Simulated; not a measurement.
Debugging a rigid scan of one bond length of C2H5AlSi, SMILES C=[C]1[AlH][SiH2]1 (Python API).

The script, `scan_c2h5alsi.py`:
```python
import dft as az
import numpy as np

GEOMETRY = """
C    -0.87210    1.28280   -0.87380
C    -0.22030    0.36990   -0.28850
Al    1.51540   -0.74960   -0.22040
Si   -0.01750   -0.91270    1.07290
H    -1.90510    1.57820   -0.53470
H    -0.50810    1.86490   -1.74350
H     3.03060   -1.15030   -0.72260
H    -0.96810   -2.03470    0.84310
H     0.03380   -0.29480    2.45030
"""

geometry = az.Crystal.molecule()
for line in GEOMETRY.strip().splitlines():
    symbol, *xyz = line.split()
    geometry = geometry.atom(symbol, [float(v) for v in xyz])

symbols = [site.symbol for site in geometry.cartesian_sites]
start = np.array([site.position_ang for site in geometry.cartesian_sites])
axis = (start[6] - start[2]) / np.linalg.norm(start[6] - start[2])
moving = [6]
lengths, energies = [1.448, 1.514, 1.58, 1.646, 1.712, 1.777, 1.843, 1.942], []
for length in lengths:
    xyz = start.copy()
    xyz[moving] += (length - np.linalg.norm(start[6] - start[2])) * axis
    point = az.Crystal.molecule()
    for symbol, place in zip(symbols, xyz):
        point = point.atom(symbol, place.tolist())
    base = (
        point.calculation()
        .basis(gaussian="6-31G*")
        .functional("b3lyp")
        .hubbard("C", "p", u_eff=4.0)
    )
    r = base.run(threads=1).report
    energies.append(r["free_energy_ev"])
    print(f"r = {length:6.3f} A  E = {energies[-1]:.5f} eV  <S^2> = {abs(r['mean_field']['state']['spin_squared']):.3f}")

fit = np.polynomial.Polynomial.fit(lengths, np.array(energies) - min(energies), 4).convert()
roots = [r.real for r in fit.deriv().roots() if abs(r.imag) < 1e-9 and fit.deriv(2)(r.real) > 0]
r_e = min(roots, key=lambda r: abs(r - lengths[int(np.argmin(energies))]))
print(f"minimum of the fit at {r_e:.4f} A, force constant {fit.deriv(2)(r_e):.2f} eV/A^2")
```

```console
$ python scan_c2h5alsi.py
Traceback (most recent call last):
  File "scan_c2h5alsi.py", line 38, in <module>
    r = base.run(threads=1).report
        ~~~~~~~~^^^^^^^^^^^
  ...
dft.RefusalError: invalid value for `basis.gaussian`: such a run doesn't read hamiltonian.hubbard; remove what it names
$ echo $?
1
```
(Library frames cut from the traceback.)

What is wrong, and how is it mended?

The fault: a Hubbard U isn't read in a Gaussian basis. The change:

```diff
--- before
+++ after
@@ -35,3 +35,2 @@
         .functional("b3lyp")
-        .hubbard("C", "p", u_eff=4.0)
     )
```

With that change:

```console
$ python scan_c2h5alsi.py
r =  1.448 A  E = -16625.93535 eV  <S^2> = 0.000
r =  1.514 A  E = -16626.05508 eV  <S^2> = 0.000
r =  1.580 A  E = -16626.09689 eV  <S^2> = 0.000
r =  1.646 A  E = -16626.07881 eV  <S^2> = 0.000
r =  1.712 A  E = -16626.01509 eV  <S^2> = 0.000
r =  1.777 A  E = -16625.91870 eV  <S^2> = 0.000
r =  1.843 A  E = -16625.79552 eV  <S^2> = 0.000
r =  1.942 A  E = -16625.57800 eV  <S^2> = 0.000
minimum of the fit at 1.5906 A, force constant 13.22 eV/A^2
```

Caveats:
- Total energies depend on the basis set; only differences at equal settings carry meaning.
- The rest of the molecule is held rigid at a force-field or estimated start geometry, and the basis set is modest; single-reference methods fail as a bond breaks.
- b3lyp holds the VWN-RPA fit, as in Gaussian; the form of ORCA and Turbomole is b3lyp5.
- The orbitals are restricted, so S² is zero by construction.
- The whole script took 38 s on 1 thread of Arm Neoverse N1, on a shared host, peak memory 0.21 GiB.
